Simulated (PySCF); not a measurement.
# AtO+: bond curves at several levels of theory, part 2 of 2

PySCF 2.14.0; At def2-SVP with ECP60, O def2-SVP; scalar-relativistic core potentials. The steps go on from the part before.

## (8) r²SCANh

The SCF at the reference distance, 1.949 Å, printed:

```text
[... 17 set-up lines left out, the same as in an earlier log ...]
XC functionals = HYB_MGGA_XC_R2SCANH
    M. Bursch, H. Neugebauer, S. Ehlert, and S. Grimme.,  J. Chem. Phys. 156, 134105 (2022)
[... 2 set-up lines left out, the same as in an earlier log ...]
init E= -337.248534604547
cycle= 1 E= -337.248760700589  delta_E= -0.000226  |g|= 0.0107  |ddm|= 0.0534
cycle= 2 E= -337.247759877089  delta_E= 0.001  |g|= 0.0466  |ddm|= 0.0461
cycle= 3 E= -337.248808150104  delta_E= -0.00105  |g|= 0.004  |ddm|= 0.0405
cycle= 4 E= -337.248817537885  delta_E= -9.39e-06  |g|= 0.000717  |ddm|= 0.00439
cycle= 5 E= -337.248818319903  delta_E= -7.82e-07  |g|= 0.000477  |ddm|= 0.00203
cycle= 6 E= -337.248818524843  delta_E= -2.05e-07  |g|= 0.000125  |ddm|= 0.000934
cycle= 7 E= -337.24881854647  delta_E= -2.16e-08  |g|= 9.11e-06  |ddm|= 0.00046
cycle= 8 E= -337.248818546608  delta_E= -1.38e-10  |g|= 8.08e-06  |ddm|= 4.46e-05
Extra cycle  E= -337.248818545833  delta_E= 7.74e-10  |g|= 4.04e-05  |ddm|= 3.97e-05
converged SCF energy = -337.248818545833  <S^2> = 2.0134429  2S+1 = 3.0089486
```

Re = 1.947 Å, ωe = 731 cm⁻¹, ωexe = 3.55 cm⁻¹, αe = 0.00176 cm⁻¹, Be = 0.2993 cm⁻¹, De = 2.53 eV, μ = -1.89 D.

## (9) BLYP

The SCF at the reference distance, 1.949 Å, printed:

```text
[... 17 set-up lines left out, the same as in an earlier log ...]
XC functionals = BLYP
    A. D. Becke.,  Phys. Rev. A 38, 3098 (1988)
    C. Lee, W. Yang, and R. G. Parr.,  Phys. Rev. B 37, 785 (1988)
    B. Miehlich, A. Savin, H. Stoll, and H. Preuss.,  Chem. Phys. Lett. 157, 200 (1989)
[... 2 set-up lines left out, the same as in an earlier log ...]
init E= -337.178882861889
cycle= 1 E= -337.177783549476  delta_E= 0.0011  |g|= 0.0895  |ddm|= 0.153
cycle= 2 E= -337.021208230551  delta_E= 0.157  |g|= 0.552  |ddm|= 0.512
cycle= 3 E= -337.179631513998  delta_E= -0.158  |g|= 0.0539  |ddm|= 0.499
cycle= 4 E= -337.181187955379  delta_E= -0.00156  |g|= 0.00786  |ddm|= 0.0431
cycle= 5 E= -337.181215444551  delta_E= -2.75e-05  |g|= 0.000625  |ddm|= 0.00626
cycle= 6 E= -337.181215622398  delta_E= -1.78e-07  |g|= 0.000114  |ddm|= 0.00069
cycle= 7 E= -337.181215629144  delta_E= -6.75e-09  |g|= 2.67e-05  |ddm|= 0.000161
cycle= 8 E= -337.181215629522  delta_E= -3.78e-10  |g|= 4.48e-06  |ddm|= 3.85e-05
Extra cycle  E= -337.181215629078  delta_E= 4.44e-10  |g|= 3.06e-05  |ddm|= 2.88e-05
converged SCF energy = -337.181215629078  <S^2> = 2.0039359  2S+1 = 3.0026228
```

Re = 1.991 Å, ωe = 671 cm⁻¹, ωexe = 3.08 cm⁻¹, αe = 0.00171 cm⁻¹, Be = 0.2861 cm⁻¹, De = 3.52 eV, μ = -1.69 D. 6.4 s of CPU time for 12 points, integrals apart.

## (10) CAM-B3LYP (range-separated hybrid)

The SCF at the reference distance, 1.949 Å, printed:

```text
[... 17 set-up lines left out, the same as in an earlier log ...]
XC functionals = CAMB3LYP
    T. Yanai, D. P. Tew, and N. C. Handy.,  Chem. Phys. Lett. 393, 51 (2004)
[... 2 set-up lines left out, the same as in an earlier log ...]
init E= -337.148969274073
cycle= 1 E= -337.149001187144  delta_E= -3.19e-05  |g|= 0.0262  |ddm|= 0.0584
cycle= 2 E= -337.146872614458  delta_E= 0.00213  |g|= 0.0742  |ddm|= 0.075
cycle= 3 E= -337.149335323517  delta_E= -0.00246  |g|= 0.00173  |ddm|= 0.0542
cycle= 4 E= -337.149340714914  delta_E= -5.39e-06  |g|= 0.00174  |ddm|= 0.00438
cycle= 5 E= -337.149345555708  delta_E= -4.84e-06  |g|= 0.000725  |ddm|= 0.00511
cycle= 6 E= -337.149346418142  delta_E= -8.62e-07  |g|= 6.33e-05  |ddm|= 0.00306
cycle= 7 E= -337.149346427695  delta_E= -9.55e-09  |g|= 3.06e-05  |ddm|= 0.000229
cycle= 8 E= -337.149346431502  delta_E= -3.81e-09  |g|= 1.69e-05  |ddm|= 0.000162
cycle= 9 E= -337.149346432035  delta_E= -5.33e-10  |g|= 2.46e-06  |ddm|= 6.88e-05
Extra cycle  E= -337.149346432043  delta_E= -7.67e-12  |g|= 1.64e-06  |ddm|= 5.77e-06
converged SCF energy = -337.149346432043  <S^2> = 2.0127748  2S+1 = 3.0085045
```

Re = 1.934 Å, ωe = 753 cm⁻¹, ωexe = 3.70 cm⁻¹, αe = 0.00174 cm⁻¹, Be = 0.3033 cm⁻¹, De = 2.43 eV, μ = -1.94 D. 8.4 s of CPU time for 12 points, integrals apart.

## (11) ROHF (mean field)

Output of the SCF at 1.949 Å:

```text
******** <class 'pyscf.scf.hf_symm.SymAdaptedROHF'> ********
method = SymAdaptedROHF
[... 11 set-up lines left out, the same as in an earlier log ...]
max_memory 909 MB (current use 277 MB)
num. doubly occ = 15  num. singly occ = 2
Overwritten attributes  get_j get_occ get_hcore get_jk get_k  of <class 'pyscf.scf.hf_symm.SymAdaptedROHF'>
[... 1 set-up line left out, the same as in an earlier log ...]
init E= -335.673740178603
cycle= 1 E= -335.670825342891  delta_E= 0.00291  |g|= 0.101  |ddm|= 0.332
cycle= 2 E= -335.668017093721  delta_E= 0.00281  |g|= 0.138  |ddm|= 0.147
cycle= 3 E= -335.675178908988  delta_E= -0.00716  |g|= 0.0821  |ddm|= 0.141
cycle= 4 E= -335.677816590912  delta_E= -0.00264  |g|= 0.0747  |ddm|= 0.0712
cycle= 5 E= -335.681475013408  delta_E= -0.00366  |g|= 0.0712  |ddm|= 0.113
cycle= 6 E= -335.670663468721  delta_E= 0.0108  |g|= 0.106  |ddm|= 0.656
cycle= 7 E= -335.687817835225  delta_E= -0.0172  |g|= 0.023  |ddm|= 0.316
cycle= 8 E= -335.688169473587  delta_E= -0.000352  |g|= 0.00319  |ddm|= 0.0639
cycle= 9 E= -335.687849490313  delta_E= 0.00032  |g|= 0.0182  |ddm|= 0.0721
cycle= 10 E= -335.688136122672  delta_E= -0.000287  |g|= 0.00738  |ddm|= 0.0301
cycle= 11 E= -335.688024248318  delta_E= 0.000112  |g|= 0.0126  |ddm|= 0.0153
cycle= 12 E= -335.688177438169  delta_E= -0.000153  |g|= 0.00433  |ddm|= 0.0246
cycle= 13 E= -335.688198635939  delta_E= -2.12e-05  |g|= 0.00102  |ddm|= 0.0114
cycle= 14 E= -335.688199545496  delta_E= -9.1e-07  |g|= 8.07e-05  |ddm|= 0.00291
cycle= 15 E= -335.688199551747  delta_E= -6.25e-09  |g|= 3.84e-05  |ddm|= 0.000181
cycle= 16 E= -335.688199552672  delta_E= -9.24e-10  |g|= 3.34e-06  |ddm|= 7.24e-05
Extra cycle  E= -335.688199552654  delta_E= 1.8e-11  |g|= 7.8e-06  |ddm|= 9.39e-06
converged SCF energy = -335.688199552654
```

Re = 2.283 Å, ωe = 311 cm⁻¹, Be = 0.2177 cm⁻¹, De = -0.79 eV, μ = 1.06 D.

## (12) MP2 and coupled cluster

Reference: ROHF; core orbitals frozen: 5; virtual orbitals above 20 hartree dropped in coupled cluster: 4. MP2 keeps all virtuals, so it differs from the MP2 energy in the coupled-cluster log.

Output of the coupled-cluster run at 1.949 Å:

```text
******** <class 'pyscf.cc.uccsd.UCCSD'> ********
CC2 = 0
CCSD nocc = (np.int64(12), np.int64(10)), nmo = (31, 31)
frozen orbitals [[0, 1, 2, 3, 4, 36, 37, 38, 39], [0, 1, 2, 3, 4, 36, 37, 38, 39]]
max_cycle = 80
direct = 0
conv_tol = 1e-07
conv_tol_normt = 1e-05
diis_space = 8
diis_start_cycle = 0
diis_start_energy_diff = 1e+09
max_memory 909 MB (current use 308 MB)
Init t2, MP2 energy = -0.248263619747204
Init E_corr(UCCSD) = -0.257639882186836
cycle = 1  E_corr(UCCSD) = -0.259533432421442  dE = -0.00189355023  norm(t1,t2) = 0.207944
cycle = 2  E_corr(UCCSD) = -0.282513513417062  dE = -0.022980081  norm(t1,t2) = 0.0869101
cycle = 3  E_corr(UCCSD) = -0.282789186043846  dE = -0.000275672627  norm(t1,t2) = 0.100288
cycle = 4  E_corr(UCCSD) = -0.31047748111923  dE = -0.0276882951  norm(t1,t2) = 0.0835411
cycle = 5  E_corr(UCCSD) = -0.303915315305724  dE = 0.00656216581  norm(t1,t2) = 0.014413
cycle = 6  E_corr(UCCSD) = -0.307942201231137  dE = -0.00402688593  norm(t1,t2) = 0.011607
cycle = 7  E_corr(UCCSD) = -0.307270859990419  dE = 0.000671341241  norm(t1,t2) = 0.00279267
cycle = 8  E_corr(UCCSD) = -0.307783268762539  dE = -0.000512408772  norm(t1,t2) = 0.00149645
cycle = 9  E_corr(UCCSD) = -0.307595044449142  dE = 0.000188224313  norm(t1,t2) = 0.000539633
cycle = 10  E_corr(UCCSD) = -0.307663474031212  dE = -6.84295821e-05  norm(t1,t2) = 0.000270871
cycle = 11  E_corr(UCCSD) = -0.3076515732918  dE = 1.19007394e-05  norm(t1,t2) = 6.01477e-05
cycle = 12  E_corr(UCCSD) = -0.307656059027543  dE = -4.48573574e-06  norm(t1,t2) = 2.3558e-05
cycle = 13  E_corr(UCCSD) = -0.307656468681922  dE = -4.09654379e-07  norm(t1,t2) = 8.9477e-06
cycle = 14  E_corr(UCCSD) = -0.307656764308743  dE = -2.95626821e-07  norm(t1,t2) = 4.42583e-06
cycle = 15  E_corr(UCCSD) = -0.307656768789677  dE = -4.48093418e-09  norm(t1,t2) = 1.91372e-06
UCCSD converged
E(UCCSD) = -335.9958563214432  E_corr = -0.3076567687896769
UCCSD(T) correction = -0.0130182710542307
```

Correlation energy (eV) along the bond:

```csv
R (Å),MP2,SCS-MP2,CCSD,CCSD(T),T1
1.676,-8.615,-7.948,n/a,n/a,n/a
1.754,-8.860,-8.126,-8.347,-8.670,0.018
1.832,-8.419,-7.733,-8.465,-8.787,0.049
1.891,-7.679,-7.124,-8.457,-8.783,0.075
1.949,-7.047,-6.606,-8.372,-8.726,0.095
2.007,-6.573,-6.216,-8.231,-8.632,0.109
2.085,-6.136,-5.854,-7.988,-8.464,0.122
2.183,-5.799,-5.573,-7.641,-8.193,0.129
2.300,-5.572,-5.384,-7.214,-7.796,0.122
2.456,-5.411,-5.252,n/a,n/a,n/a
```

ROHF-MP2: No constants are quoted: the points don't follow one smooth fit.

ROHF-SCS-MP2: No constants are quoted: the points don't follow one smooth fit.

ROHF-CCSD: Re = 1.988 Å, ωe = 669 cm⁻¹, ωexe = 2.85 cm⁻¹, αe = 0.00147 cm⁻¹, Be = 0.2869 cm⁻¹, De = 1.71 eV.

ROHF-CCSD(T): No constants are quoted: fits of two degrees disagree.

## (13) The curves together

Energy (eV) from each level's lowest point:

```csv
R (Å),ROHF,ROHF-MP2,ROHF-SCS-MP2,ROHF-CCSD,ROHF-CCSD(T),PBE,BLYP,TPSS,r²SCAN,r²SCANh,PBE0,CAM-B3LYP
1.676,2.167,1.088,1.069,n/a,n/a,1.975,2.135,1.956,1.833,1.745,1.687,1.632
1.754,1.343,0.019,0.067,0.950,1.029,0.926,1.043,0.911,0.826,0.764,0.725,0.685
1.832,0.883,0.000,0.000,0.373,0.452,0.329,0.406,0.320,0.270,0.235,0.213,0.188
1.891,0.634,0.491,0.360,0.131,0.207,0.097,0.144,0.092,0.068,0.051,0.040,0.028
1.949,0.433,0.922,0.677,0.015,0.063,0.000,0.020,0.000,0.000,0.000,0.000,0.000
2.007,0.277,1.240,0.911,0.000,0.000,0.006,0.000,0.011,0.033,0.048,0.058,0.071
2.085,0.130,1.530,1.126,0.095,0.021,0.128,0.091,0.139,0.187,0.221,0.243,0.270
2.183,0.029,1.765,1.305,0.342,0.191,0.402,0.329,0.420,0.493,0.544,0.578,0.621
2.300,0.000,1.964,1.465,0.740,0.560,0.824,0.715,0.850,0.940,0.997,1.041,1.091
2.456,0.062,2.187,1.659,n/a,n/a,1.432,1.285,1.464,1.544,1.590,1.639,1.673
```

## (14) What came out

This closing draws on all 2 parts.

Lowest PBE0 solution found, without spin–orbit coupling: ³Σ⁻ (triplet), unpaired electrons π ↑↑. State 2 has its PBE0 minimum 0.34 eV higher, as a spin-mixed determinant (⟨S²⟩ = 1.01), so this is no gap between pure states. State 3 has its PBE0 minimum 1.04 eV higher, as a spin-mixed determinant (⟨S²⟩ = 0.67), so this is no gap between pure states. State 4 has its PBE0 minimum 1.65 eV higher. The other levels ran on the lowest alone.

```csv
level,Re (Å),ωe (cm⁻¹),De (eV),μ (D)
ROHF,2.283,311,-0.79,1.06
ROHF-CCSD,1.988,669,1.71,n/a
PBE,1.974,694,3.59,-1.77
BLYP,1.991,671,3.52,-1.69
TPSS,1.971,700,3.18,-1.76
r²SCAN,1.957,718,2.88,-1.85
r²SCANh,1.947,731,2.53,-1.89
PBE0,1.941,739,2.50,-1.92
CAM-B3LYP,1.934,753,2.43,-1.94
```

De is counted to At+ + O in their ground configurations. A positive dipole points from At to O; in an ion it is taken about the centre of mass and does not tell which atom is negative. No constants: ROHF-MP2 (the points don't follow one smooth fit); ROHF-SCS-MP2 (the points don't follow one smooth fit); ROHF-CCSD(T) (fits of two degrees disagree).

Time per point (s) on 1 thread, shared host (CPU time, shared integrals of 0.075 s apart; correlated levels include their reference; CCSD comes with the CCSD(T) run); the times are rough: ROHF 0.049, PBE 0.66, BLYP 0.54, TPSS 1.2, r²SCAN 1, r²SCANh 0.78, PBE0 0.58, CAM-B3LYP 0.7.

**Reading.** Bond lengths run from 1.934 Å (CAM-B3LYP) to 2.283 Å (ROHF). Among the levels with a De in the table, it runs from -0.79 eV (ROHF) to 3.59 eV (PBE).

Correlated steps freeze 5 core orbitals. These are scalar-relativistic numbers at best; spin–orbit coupling would shift them, the dissociation energy most. A negative De means that the minimum lies above the separated atoms at that level. T1 is 0.109 near the minimum (highest on the curve 0.129), which may point to more than one leading configuration. With spin–orbit coupling the term label itself may not hold.
